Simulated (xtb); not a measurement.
# One shape, several levels: C3H7Al (SMILES C1[CH2][AlH][CH2]1)

Wanted: a comparison of 3 runs (GFN-FF, GFN0-xTB, GFN1-xTB) of C3H7Al. 

The calculation is run with xtb 6.7.1.

## Step 1: The system as given

C3H7Al: 11 atoms, total charge 0, spin state singlet. As SMILES, `C1[CH2][AlH][CH2]1`. Geometry: optimised at GFN2-xTB.

Bond lengths: C1–C2 1.558 Å, C2–Al3 2.001 Å, C1–C4 1.558 Å, Al3–C4 2.001 Å, C1–H5 1.092 Å, C1–H6 1.089 Å, C2–H7 1.091 Å, C2–H8 1.097 Å, Al3–H9 1.550 Å, C4–H10 1.091 Å, C4–H11 1.098 Å. Some angles: C1–C2–Al3 84.1°, C2–C1–C4 107.9°, C2–Al3–C4 78.0°, C1–C4–Al3 84.1°, C1–C2–H7 112.3°, C1–C2–H8 109.9°, Al3–C2–H7 128.4°, Al3–C2–H8 113.4°, C2–C1–H5 108.7°, C2–C1–H6 111.8°.

## Step 2: Energy and forces at GFN-FF (run 1)

struc.xyz reads:

```xyz
11

C      0.22488000     0.68385000    -0.50055000
C     -0.76054000     0.71416000     0.70579000
Al    -0.02103000    -1.10533000     1.08861000
C      0.57265000    -0.80516000    -0.79807000
H      1.14054000     1.20863000    -0.21849000
H     -0.19000000     1.18417000    -1.37400000
H     -0.66079000     1.62473000     1.29868000
H     -1.79566000     0.69684000     0.34203000
H      0.11434000    -2.12997000     2.24395000
H      1.56936000    -0.91992000    -1.22739000
H     -0.12825000    -1.20900000    -1.53995000
```

Run with:

```console
xtb struc.xyz --grad --gfnff --parallel 1 | tee xtb.out
```

The program printed:

```text
* xtb version 6.7.1
[...]
         ::                     SUMMARY                     ::
         :::::::::::::::::::::::::::::::::::::::::::::::::::::
         :: total energy              -1.431941428258 Eh    ::
         :: gradient norm              0.151223414105 Eh/a0 ::
         ::.................................................::
         :: bond energy               -1.547999018240 Eh    ::
         :: angle energy               0.016484244637 Eh    ::
         :: torsion energy             0.013819979250 Eh    ::
         :: repulsion energy           0.094889973983 Eh    ::
         :: electrostat energy        -0.004595789203 Eh    ::
         :: dispersion energy         -0.004570428783 Eh    ::
         :: HB energy                  0.000000000000 Eh    ::
         :: XB energy                  0.000000000000 Eh    ::
         :: bonded atm energy          0.000029610098 Eh    ::
         :: external energy            0.000000000000 Eh    ::
         :: add. restraining           0.000000000000 Eh    ::
         :: total charge              -0.000000000000 e     ::
[...]
molecular dipole:
                 x           y           z       tot (Debye)
 q only:       -0.008      -0.049       0.043       0.168
           -------------------------------------------------
          | TOTAL ENERGY               -1.431941428258 Eh   |
          | GRADIENT NORM               0.151223414105 Eh/α |
           -------------------------------------------------
########################################################################
[WARNING] Runtime exception occurred
-1- gfnff_setup: Could not read topology file.
########################################################################
[...]
```

Standard error:

```text
normal termination of xtb
```

It took 0.051 s on 1 thread of Intel Xeon Platinum 8259CL at 2.50GHz (Skylake/Cascade Lake), shared host.

## Step 3: Energy and forces at GFN0-xTB (run 2)

geom.xyz reads:

```xyz
11
start
C      0.22488     0.68385    -0.50055
C     -0.76054     0.71416     0.70579
Al    -0.02103    -1.10533     1.08861
C      0.57265    -0.80516    -0.79807
H      1.14054     1.20863    -0.21849
H     -0.19000     1.18417    -1.37400
H     -0.66079     1.62473     1.29868
H     -1.79566     0.69684     0.34203
H      0.11434    -2.12997     2.24395
H      1.56936    -0.91992    -1.22739
H     -0.12825    -1.20900    -1.53995
```

Run with:

```console
xtb geom.xyz --gfn 0 --grad --uhf 0 | tee run.log
```

The program printed:

```text
* xtb version 6.7.1
[...]
          :  # basis functions                  36          :
[...]
          :  # electrons                        22          :
[...]
 Zeroth order Hamiltonian       ...        0 min,  0.001 sec (  9.763%)
[...]
         ::                     SUMMARY                     ::
         :::::::::::::::::::::::::::::::::::::::::::::::::::::
         :: total energy             -11.501864963995 Eh    ::
         :: gradient norm              0.011241555790 Eh/a0 ::
         :: HOMO-LUMO gap              4.187642425993 eV    ::
         ::.................................................::
         :: H0 energy                -11.615421913369 Eh    ::
         :: repulsion energy           0.151556283956 Eh    ::
         :: electrostat energy        -0.035611416827 Eh    ::
         :: -> Gsolv                   0.000000000000 Eh    ::
         ::    -> Gsasa                0.000000000000 Eh    ::
         ::    -> Gshift               0.000000000000 Eh    ::
         :: dispersion energy         -0.002387917754 Eh    ::
         :: short-range corr.          0.000000000000 Eh    ::
         :: add. restraining           0.000000000000 Eh    ::
         :: total charge               0.000000000000 e     ::
         :::::::::::::::::::::::::::::::::::::::::::::::::::::
[...]
        11        2.0000           -0.4227930             -11.5048 (HOMO)
        12                         -0.2689000              -7.3171 (LUMO)
[...]
     #   Z          covCN         q      C6AA      α(0)
     1   6 C        4.357     0.035    22.304     6.791
     2   6 C        3.658    -0.374    32.261     8.242
     3  13 Al       3.116     0.289   139.989    23.040
     4   6 C        3.658    -0.374    32.257     8.242
     5   1 H        0.924     0.032     2.564     2.504
     6   1 H        0.925     0.031     2.579     2.511
     7   1 H        0.924     0.109     1.707     2.043
     8   1 H        0.924     0.108     1.712     2.046
     9   1 H        0.881    -0.072     4.685     3.388
    10   1 H        0.924     0.109     1.707     2.043
    11   1 H        0.924     0.108     1.713     2.047
[...]
          | TOTAL ENERGY              -11.501864963995 Eh   |
          | GRADIENT NORM               0.011241555790 Eh/α |
          | HOMO-LUMO GAP               4.187642425993 eV   |
           -------------------------------------------------
[...]
```

Standard error:

```text
normal termination of xtb
```

It took 0.076 s on 1 thread of Intel Xeon Platinum 8259CL at 2.50GHz (Skylake/Cascade Lake), shared host.

## Step 4: Energy and gradient at GFN1-xTB (run 3)

struc.tmol reads:

```
$coord
      0.424961610906      1.292289210325     -0.945902411681  c
     -1.437212306823      1.349566809163      1.333749801500  c
     -0.039740940401     -2.088770977333      2.057174756529  al
      1.082151665267     -1.521531886504     -1.508133728280  c
      2.155308234181      2.283979686006     -0.412886260969  h
     -0.359047963679      2.237756984998     -2.596483695236  h
     -1.248712125891      3.070294726463      2.454149523529  h
     -3.393305612946      1.316836752684      0.646343026406  h
      0.216071285090     -4.025059953669      4.240450937354  h
      2.965660590943     -1.738396856566     -2.319430948104  h
     -0.242357375483     -2.284678884673     -2.910083745617  h
$end
```

Run with:

```console
xtb struc.tmol --gfn 1 --grad --json --chrg 0 | tee out.txt
```

The program printed:

```text
* xtb version 6.7.1
[...]
          :  # basis functions                  36          :
[...]
          :  # electrons                        22          :
[...]
          :  Hamiltonian                  GFN1-xTB          :
[...]
          :  net charge                          0          :
          :  unpaired electrons                  0          :
[...]
   *** convergence criteria satisfied after 10 iterations ***
[...]
         ::                     SUMMARY                     ::
         :::::::::::::::::::::::::::::::::::::::::::::::::::::
         :: total energy             -11.327376846559 Eh    ::
         :: gradient norm              0.018785295386 Eh/a0 ::
         :: HOMO-LUMO gap              4.572659094802 eV    ::
         ::.................................................::
         :: SCC energy               -11.459467017906 Eh    ::
         :: -> electrostatic           0.006112445551 Eh    ::
         :: repulsion energy           0.135257105282 Eh    ::
         :: dispersion energy         -0.003166933935 Eh    ::
         :: halogen bond corr.         0.000000000000 Eh    ::
         :: add. restraining           0.000000000000 Eh    ::
         :: total charge              -0.000000000000 e     ::
         :::::::::::::::::::::::::::::::::::::::::::::::::::::
[...]
        11        2.0000           -0.3938749             -10.7179 (HOMO)
        12                         -0.2258328              -6.1452 (LUMO)
[...]
     #   Z sym  total        # sym  WBO       # sym  WBO       # sym  WBO
 ---------------------------------------------------------------------------
     1   6 c    4.000 --     2 c    0.979     4 c    0.979     6 h    0.976
                             5 h    0.965
     2   6 c    3.924 --     1 c    0.979     7 h    0.946     8 h    0.935
                             3 al   0.860     4 c    0.100
     3  13 al   2.808 --     4 c    0.860     2 c    0.860     9 h    0.791
     4   6 c    3.923 --     1 c    0.979    10 h    0.946    11 h    0.935
                             3 al   0.860     2 c    0.100
     5   1 h    1.006 --     1 c    0.965
     6   1 h    1.008 --     1 c    0.976
     7   1 h    1.001 --     2 c    0.946
     8   1 h    1.002 --     2 c    0.935
     9   1 h    0.991 --     3 al   0.791
    10   1 h    1.001 --     4 c    0.946
[...]
          | TOTAL ENERGY              -11.327376846559 Eh   |
          | GRADIENT NORM               0.018785295386 Eh/α |
          | HOMO-LUMO GAP               4.572659094802 eV   |
           -------------------------------------------------
[...]
```

Standard error:

```text
normal termination of xtb
```

Run time: 0.078 s. Hardware: 1 thread of Intel Xeon Platinum 8259CL at 2.50GHz (Skylake/Cascade Lake), shared host.

## Step 5: All runs side by side

```csv
run,level,energy (Eh),dipole moment (D),dispersion energy (kJ/mol),largest force (eV/Å),wall time
1,GFN-FF,-1.431941,0.17,-12.00,5.835,0.051 s
2,GFN0-xTB,-11.501865,0.45,-6.27,0.281,0.076 s
3,GFN1-xTB,-11.327377,0.13,-8.31,0.578,0.078 s
```

## Step 6: Outcome

| quantity | value |
| --- | --- |
| run 3: total energy | -11.32738 Eh |
| run 3: dipole moment | 0.13 D |
| run 3: HOMO energy | -10.72 eV |
| run 3: LUMO energy | -6.15 eV |
| run 3: HOMO–LUMO gap | 4.57 eV |
| run 3: dispersion energy | -8.31 kJ/mol |
| run 3: largest force on an atom | 0.578 eV/Å |

What this shows: The dipole moment (its size) runs from 0.13 D (GFN1-xTB) to 0.45 D (GFN0-xTB). Force-field and semi-empirical energies have zeros of their own, so their totals don't compare. All runs together took 0.2 s, the longest 0.078 s.
